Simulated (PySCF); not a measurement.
# C2H4AlCl (SMILES C=[CH][AlH][Cl]) at HF/ANO-RCC-VTZP (sfX2C)

Aim: the vertical ionisation energy of C2H4AlCl at HF/ANO-RCC-VTZP (sfX2C), from 2 runs. Input form: a Python script.

The calculation is run with PySCF 2.14.0.

## 1. The structure to begin with

C2H4AlCl has 8 atoms, charge 0, and is taken as a singlet. As SMILES, `C=[CH][AlH][Cl]`. The coordinates come from a PBE0-D4/def2-TZVP relaxation. This is one conformer, not always the lowest.

Bond lengths: C1–C2 1.335 Å, C2–Al3 1.929 Å, Al3–Cl4 2.104 Å, C1–H5 1.088 Å, C1–H6 1.088 Å, C2–H7 1.090 Å, Al3–H8 1.576 Å. Angles: C1–C2–Al3 121.5°, C2–Al3–Cl4 116.6°, C1–C2–H7 117.1°, Al3–C2–H7 121.4°, C2–C1–H5 121.8°, C2–C1–H6 122.6°, C2–Al3–H8 125.7°, Cl4–Al3–H8 117.6°, H5–C1–H6 115.6°.

## 2. The energy at HF/ANO-RCC-VTZP (sfX2C)

File calc.py:

```python
from pyscf import gto

mol = gto.M(
    atom='''
C     -0.360500     1.303800    -0.310600
C      0.455600     0.478900     0.350300
Al     0.279600    -1.437300     0.212700
Cl    -1.264200    -2.156100    -1.022900
H     -1.156200     0.930300    -0.951000
H     -0.276800     2.387000    -0.246600
H      1.226800     0.936000     0.970800
H      1.187800    -2.499800     0.941600
''',
    verbose=4,
    basis='ano-rcc-vtzp',
    max_memory=1860,
)

mf = mol.RHF()
mf = mf.x2c()
mf.conv_tol = 1e-10
mf.kernel()
if not mf.converged:
    mf = mf.newton().run(mf.mo_coeff, mf.mo_occ)

e_final = mf.e_tot
print('E(%s) = %.9f' % ('HF', e_final))
```

Command:

```console
OMP_NUM_THREADS=1 python calc.py
```

Standard output:

```text
PySCF version 2.14.0

[... 68 lines left out ...]
converged SCF energy = -781.476358132153
E(HF) = -781.476358132
```

Run time: 83 s. Hardware: 1 thread of Arm Neoverse V1, shared host; peak memory 1.3 GiB.

## 3. The doublet cation at the same level

File input.py:

```python
from pyscf import gto

mol = gto.M(
    atom=[
    ('C', (-0.360500, 1.303800, -0.310600)),
    ('C', (0.455600, 0.478900, 0.350300)),
    ('Al', (0.279600, -1.437300, 0.212700)),
    ('Cl', (-1.264200, -2.156100, -1.022900)),
    ('H', (-1.156200, 0.930300, -0.951000)),
    ('H', (-0.276800, 2.387000, -0.246600)),
    ('H', (1.226800, 0.936000, 0.970800)),
    ('H', (1.187800, -2.499800, 0.941600)),
],
    charge=1,
    max_memory=1860,
    basis='ano-rcc-vtzp',
    spin=1,
    verbose=4,
)

hf = mol.UHF()
hf = hf.x2c()
hf.conv_tol = 1e-10
hf.kernel()
if not hf.converged:
    hf = hf.newton().run(hf.mo_coeff, hf.mo_occ)

e_tot = hf.e_tot
print('E(%s) = %.9f' % ('HF', e_tot))
```

Command:

```console
OMP_NUM_THREADS=1 python input.py
```

Standard output:

```text
PySCF version 2.14.0

[... 164 lines left out ...]
converged SCF energy = -781.109192595791  <S^2> = 0.93257523  2S+1 = 2.1749255
E(HF) = -781.109192596
```

It took 2 min on 1 thread of Arm Neoverse V1, shared host; peak memory 1.3 GiB.

## 4. What came out

Level: HF/ANO-RCC-VTZP (sfX2C).

```
                                          quantity          value
                    singlet C2H4AlCl: total energy  -781.47636 Eh
                   singlet C2H4AlCl: dipole moment         1.96 D
                     singlet C2H4AlCl: HOMO energy      -10.57 eV
                     singlet C2H4AlCl: LUMO energy        1.35 eV
                   singlet C2H4AlCl: HOMO–LUMO gap       11.92 eV
                      doublet cation: total energy  -781.10919 Eh
doublet cation: HOMO energy (highest over α and β)      -17.10 eV
 doublet cation: LUMO energy (lowest over α and β)       -8.42 eV
                              doublet cation: ⟨S²⟩          0.933
vertical ionisation energy (to the doublet cation)       9.991 eV
```

What this shows: The vertical ionisation energy comes to 9.99 eV (230 kcal/mol). −ε(HOMO) before ionisation, 10.57 eV, is 0.58 eV above this ionisation energy. ⟨S²⟩ (doublet cation) is 0.93 where a pure doublet has 0.75: the reference is spin-contaminated. Mulliken charges (doublet cation) run from -0.11 on C1 to +0.40 on Al3.
